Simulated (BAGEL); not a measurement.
# A workflow on SnCl2F2 (SMILES [F][Sn]([F])([Cl])[Cl])

Aim: a single-point energy (HF/x2c-SVPall), then a single-point energy (NEVPT2(2,2)/x2c-SVPall) of SnCl2F2. 

The calculation is run with BAGEL 1.2.2.

1 further run of the same task is left out (set aside as unsound or not needed).

## 1. The molecule

The species is SnCl2F2 (5 atoms), meant as a singlet with charge 0. SMILES: `[F][Sn]([F])([Cl])[Cl]`. The Sn2–F3 distance was set to 2.547 Å, away from the relaxed value.

Bond lengths: F1–Sn2 1.887 Å, Sn2–Cl4 2.271 Å, Sn2–Cl5 2.271 Å. Angles: F1–Sn2–Cl4 109.3°, F1–Sn2–Cl5 109.3°, Cl4–Sn2–Cl5 114.0°.

## 2. A single-point energy at HF/x2c-SVPall (DKH2, density fitting with AutoAux) (run 1)

Contents of hf.json:

```json
{ "bagel" : [

{
  "title" : "molecule",
  "basis" : "x2c-svpall.json",
  "df_basis" : "x2c-svpall-autoaux.json",
  "dkh" : true,
  "geometry" : [
    { "atom" : "F", "xyz" : [    -1.23412533,     0.08833903,     3.89158482 ] },
    { "atom" : "Sn", "xyz" : [    -0.91740723,     0.62105282,     0.38066265 ] },
    { "atom" : "F", "xyz" : [     2.85159672,    -2.04128216,    -0.98851574 ] },
    { "atom" : "Cl", "xyz" : [    -4.44987228,    -0.80833602,    -1.59145553 ] },
    { "atom" : "Cl", "xyz" : [    -0.06438486,     4.76200968,    -0.35066136 ] }
  ]
},

{ "title" : "hf" },

{ "title" : "print", "file" : "orbitals.molden", "orbitals" : true }

]}
```

The basis set x2c-SVPall is read from a file made from the Basis Set Exchange's data (not shown).

On the command line:

```sh
$ BAGEL_NUM_THREADS=1 BAGEL hf.json > hf.out
```

Standard output:

```text
* using 1 threads per process

  ===============================================================
  ===============================================================

  *** Geometry ***

  { "atom" : "F", "xyz" : [     -1.234125,      0.088339,      3.891585 ] },
  { "atom" : "Sn", "xyz" : [     -0.917407,      0.621053,      0.380663 ] },
  { "atom" : "F", "xyz" : [      2.851597,     -2.041282,     -0.988516 ] },
  { "atom" : "Cl", "xyz" : [     -4.449872,     -0.808336,     -1.591456 ] },
  { "atom" : "Cl", "xyz" : [     -0.064385,      4.762010,     -0.350661 ] },

  Number of auxiliary basis functions:      896

  Since a DF basis is specified, we compute 2- and 3-index integrals:
    o Being stored without compression. Storage requirement is 0.072 GB

  Number of basis functions:      100
  Number of electrons      :      102

    * METHOD: MOLECULE                             0.88

  *** RHF ***

  === Nuclear Repulsion ===
   756.9928319649

      * DIIS with orbital gradients will be used.

  === RHF iteration (x2c-svpall.json) ===
      0      -7291.57157000          0.01766388           0.56
      1      -7291.65906688          0.01649179           0.58
      2      -7291.89939744          0.00136876           0.59
      3      -7291.90157148          0.00058168           0.58
      4      -7291.90211207          0.00017222           0.58
      5      -7291.90219992          0.00005897           0.57
      6      -7291.90220952          0.00002491           0.54
      7      -7291.90221185          0.00000608           0.56
      8      -7291.90221198          0.00000190           0.59
      9      -7291.90221199          0.00000102           0.58
     10      -7291.90221199          0.00000050           0.59
     11      -7291.90221199          0.00000021           0.58
     12      -7291.90221199          0.00000012           0.54
     13      -7291.90221199          0.00000005           0.56
     14      -7291.90221199          0.00000002           0.59
     15      -7291.90221199          0.00000001           0.59
    * SCF iteration converged.

    * Permanent dipole moment:
           (    1.336550,    -1.081945,     0.132841) a.u.

    * METHOD: HF                                  10.15

    * METHOD: PRINT                                0.03

  ===============================================================
```

It took 11 s on 1 thread of Arm Neoverse V1, shared host; peak memory 0.3 GiB.

## 3. The energy at NEVPT2(2,2)/x2c-SVPall (DKH2, density fitting with AutoAux) (run 2)

Contents of calc.json:

```json
{ "bagel" : [

{
  "title" : "molecule",
  "basis" : "x2c-svpall.json",
  "df_basis" : "x2c-svpall-autoaux.json",
  "angstrom" : "false",
  "dkh" : "true",
  "geometry" : [
    { "atom" : "F", "xyz" : [ -1.23412533,  0.08833903,  3.89158482 ] },
    { "atom" : "Sn", "xyz" : [ -0.91740723,  0.62105282,  0.38066265 ] },
    { "atom" : "F", "xyz" : [  2.85159672, -2.04128216, -0.98851574 ] },
    { "atom" : "Cl", "xyz" : [ -4.44987228, -0.80833602, -1.59145553 ] },
    { "atom" : "Cl", "xyz" : [ -0.06438486,  4.76200968, -0.35066136 ] }
  ]
},
{ "title" : "hf" },
{
  "title" : "nevpt2",
  "nstate" : 1,
  "nact" : 2,
  "nclosed" : 50,
  "nspin" : 0,
  "active" : [51, 53],
  "maxiter" : 200,
  "natocc" : "true",
  "ncore" : 30
},
{ "title" : "print", "file" : "orbitals.molden", "orbitals" : "true" }

]}
```

The basis set x2c-SVPall is read from a file made from the Basis Set Exchange's data (not shown).

On the command line:

```sh
$ BAGEL_NUM_THREADS=1 BAGEL calc.json > calc.out
```

Standard output:

```text
* using 1 threads per process

  ===============================================================
  ===============================================================

  *** Geometry ***

  { "atom" : "F", "xyz" : [     -1.234125,      0.088339,      3.891585 ] },
  { "atom" : "Sn", "xyz" : [     -0.917407,      0.621053,      0.380663 ] },
  { "atom" : "F", "xyz" : [      2.851597,     -2.041282,     -0.988516 ] },
  { "atom" : "Cl", "xyz" : [     -4.449872,     -0.808336,     -1.591456 ] },
  { "atom" : "Cl", "xyz" : [     -0.064385,      4.762010,     -0.350661 ] },

  Number of auxiliary basis functions:      896

  Since a DF basis is specified, we compute 2- and 3-index integrals:
    o Being stored without compression. Storage requirement is 0.072 GB

  Number of basis functions:      100
  Number of electrons      :      102

    * METHOD: MOLECULE                             0.88

  *** RHF ***

  === Nuclear Repulsion ===
   756.9928319649

      * DIIS with orbital gradients will be used.

  === RHF iteration (x2c-svpall.json) ===
      0      -7291.57157000          0.01766388           0.56
      1      -7291.65906688          0.01649179           0.57
      2      -7291.89939744          0.00136876           0.59
      3      -7291.90157148          0.00058168           0.59
      4      -7291.90211207          0.00017222           0.58
      5      -7291.90219992          0.00005897           0.58
      6      -7291.90220952          0.00002491           0.58
      7      -7291.90221185          0.00000608           0.54
      8      -7291.90221198          0.00000190           0.55
      9      -7291.90221199          0.00000102           0.59
     10      -7291.90221199          0.00000050           0.57
     11      -7291.90221199          0.00000021           0.54
     12      -7291.90221199          0.00000012           0.55
     13      -7291.90221199          0.00000005           0.57
     14      -7291.90221199          0.00000002           0.57
     15      -7291.90221199          0.00000001           0.58
    * SCF iteration converged.

    * Permanent dipole moment:
           (    1.336550,    -1.081945,     0.132841) a.u.

    * METHOD: HF                                  10.12

    * freezing 30 orbitals
  ---------------------------
      CASSCF calculation
  ---------------------------

    ==== Active orbitals : =====
         Orbital 51
         Orbital 53
    ============================

    * nstate   :      1
    * nclosed  :     50
    * nact     :      2
    * nvirt    :     48
  === CASSCF iteration (x2c-svpall.json) ===

    * Using the second-order algorithm

      0  0     -7291.90236604     5.65e-05      0.11

      1  0     -7291.90810945     1.23e-03      2.20

      2  0     -7291.93069228     1.43e-03      2.38

      3  0     -7291.93831049     1.87e-03      3.11

      4  0     -7291.94108517     1.77e-03      2.75

      5  0     -7291.94242155     1.30e-03      3.04

      6  0     -7291.94303720     8.73e-04      3.04

      7  0     -7291.94330003     5.62e-04      2.88

      8  0     -7291.94340618     3.53e-04      2.88

      9  0     -7291.94344749     2.18e-04      3.01

     10  0     -7291.94346320     1.34e-04      2.96

     11  0     -7291.94346908     8.16e-05      2.97

     12  0     -7291.94347127     4.96e-05      3.00

     13  0     -7291.94347207     3.01e-05      2.95

     14  0     -7291.94347237     1.82e-05      3.02

     15  0     -7291.94347248     1.10e-05      3.12

     16  0     -7291.94347252     6.69e-06      3.03

     17  0     -7291.94347253     4.05e-06      3.03

     18  0     -7291.94347254     2.45e-06      2.98

     19  0     -7291.94347254     1.48e-06      2.96

     20  0     -7291.94347254     8.96e-07      2.87

     21  0     -7291.94347254     5.42e-07      2.84

     22  0     -7291.94347254     3.28e-07      2.71

     23  0     -7291.94347254     1.98e-07      2.65

     24  0     -7291.94347254     1.20e-07      2.48

     25  0     -7291.94347254     7.25e-08      2.47

     26  0     -7291.94347254     4.39e-08      2.32

     27  0     -7291.94347254     2.65e-08      2.23

     28  0     -7291.94347254     1.61e-08      2.20

     29  0     -7291.94347254     9.71e-09      2.09

    * Second-order optimization converged. *

     guess   0:   closed 1.                   open ..

  === FCI iteration ===

      0  0     -7291.89133412     1.00e-01      0.00
      1  0     -7291.93736012     2.65e-02      0.00
      2  0 *   -7291.94347254     3.72e-16      0.00

     * ci vector, state   0, <S^2> = 0.0000
       2.     0.9661990849
       .2    -0.2577970681

  === DF-NEVPT2 calculation ===

    * 3-index integral transformation done
    * assembly done

      NEVPT2 correlation energy:   -0.7392106731      0.27

          (+0)     -0.5915470852
          (+0)'    -0.0653589839
          (+1)     -0.0247676595
          (+1)'    -0.0062493230
          (+2)     -0.0008646989
          (-1)     -0.0456609246
          (-1)'    -0.0013670377
          (-2)     -0.0033949603

      NEVPT2 total energy:       -7292.6826832128

    * METHOD: NEVPT2                              82.85

    * METHOD: PRINT                                0.03

  ===============================================================
```

It took 94 s on 1 thread of Arm Neoverse V1, shared host; peak memory 0.35 GiB.

## 4. Summary of results

| quantity | value |
| --- | --- |
| run 1, HF/x2c-SVPall: total energy | -7291.90221 Eh |
| run 1, HF/x2c-SVPall: dipole moment | 4.38 D |
| run 1, HF/x2c-SVPall: HOMO energy | -13.33 eV |
| run 1, HF/x2c-SVPall: LUMO energy | -1.35 eV |
| run 1, HF/x2c-SVPall: HOMO–LUMO gap | 11.98 eV |
| run 2, NEVPT2(2,2)/x2c-SVPall: total energy | -7292.68268 Eh |
